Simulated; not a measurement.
**CHClGe (singlet): wave-function methods side by side at distance Ge2–Cl3 = 4.564 Å, cc-pVDZ**

The task here is to estimate one member of a computed series from the others.

Computed with an electronic-structure code, Gaussian basis. Level: cc-pVDZ, core rule «outside noble gas», up to 20 orbitals frozen.

Plan: UHF; CCSD(T) on RHF; BCCD(T) on RHF; CISD; CCSDT(Q) on RHF; CASSCF and MRCISD+Q, 2 electrons in 2 orbitals; CASSCF and NEVPT2, 2 electrons in 2 orbitals; CASSCF and MRCISD+Q, 8 electrons in 8 orbitals; CASSCF and NEVPT2, 8 electrons in 8 orbitals.

32 further runs of the same task are left out: 30 that didn't finish, 2 set aside as unsound or not needed.

**The system**

The geometry derives from a PBE0/def2-TZVP stationary point (not a proven minimum). One bond is set to the value named and the two fragments are kept rigid. No spin-orbit coupling is included. The filled d shell of Ge may be among the frozen orbitals whatever the setting's name suggests; the logs give the count.

4 atoms, charge 0, spin multiplicity 1.

Atoms are counted from 1 here; the program's logs count them from 0.

Bond lengths: C1–Ge2 1.736 Å, C1–H4 1.087 Å. Angles: Ge2–C1–H4 133.7°.

The first run:

Input file in.yaml:

```yaml
crystal:
  periodic: [false, false, false]
  atoms:
    - {symbol: C, position_ang: [0.000000, -0.621895, 2.521966]}
    - {symbol: Ge, position_ang: [0.000000, 0.429004, 1.140299]}
    - {symbol: Cl, position_ang: [0.000000, -0.655463, -3.292987]}
    - {symbol: H, position_ang: [0.000000, -0.451735, 3.595782]}
basis:
  gaussian: {orbitals: cc-pVDZ}
magnetization: {spin_polarized: true, initial_magnetization: 0}
hamiltonian: {xc: hf}
output: {orbitals: {seedname: orbitals}}
```

Launch:

```sh
dft run in.yaml --threads 1 --pin off --events-out ev --progress --plain --max-ram 2393MiB
```

Among the steps run: UHF; CCSD(T) on RHF; BCCD(T) on RHF; CISD; CCSDT(Q) on RHF; CASSCF and MRCISD+Q, 2 electrons in 2 orbitals; CASSCF and NEVPT2, 2 electrons in 2 orbitals; CASSCF and MRCISD+Q, 8 electrons in 8 orbitals; CASSCF and NEVPT2, 8 electrons in 8 orbitals.

One of the session's tables, all rows but one given; the rest of the session is left out.

| method | from RCCSDT(Q) (meV) |
| --- | --- |
| RHF | +13979.2 |
| RMP2 | +4359.2 |
| RCCSD | +2456.5 |
| RCCSD(T) | -2706.1 |
| BCCD(T) | +631.3 |
| RCCSDT | +1009.1 |
| RCCSDT(Q) | 0 |
| CASSCF pair | +10681.7 |
| NEVPT2 pair | +2472.0 |
| MRCISD pair | +2422.2 |
| MRCISD+Q pair | +1192.6 |
| CASSCF frontier | ? |
| NEVPT2 frontier | +2133.3 |
| MRCISD frontier | +1640.8 |
| MRCISD+Q frontier | +912.0 |

**Question.** Estimate the row for CASSCF frontier.

The run gave: from RCCSDT(Q) (meV): +8449.6. In the column «from RCCSDT(Q) (meV)» it lies between RMP2 (+4359.2) and CASSCF pair (+10681.7).

Among the levels timed on like hardware and quicker than the yardstick, those that no quicker one beats, quickest first: NEVPT2 pair (28 s, +2472.0 meV); MRCISD+Q pair (29 s, +1192.6 meV); BCCD(T) (35 s, +631.3 meV).

Not comparable, so not listed: CISD (they don't share determinant, frozen orbitals or solution with the rows shown, or repeat one).

Limits of these values: The program flags RCCSD(T), BCCD(T), RCCSDT(Q) as in doubt, so the zero of the table is itself unsure. Warnings in the runs' records: large difference.

Timing: 9 timed runs behind this (inputs of 4 atoms) took 8 s to 2.4 min of wall time each (median 35 s), on one thread of Intel Xeon Platinum 8488C. Among them: CCSD(T)/cc-pVDZ, 35 s; BCCD(T)/cc-pVDZ, 35 s; CCSDT(Q)/cc-pVDZ, 2.4 min. The times give a sense of scale, and aren't a controlled comparison. The hosts were shared with other jobs. The program was a development build.
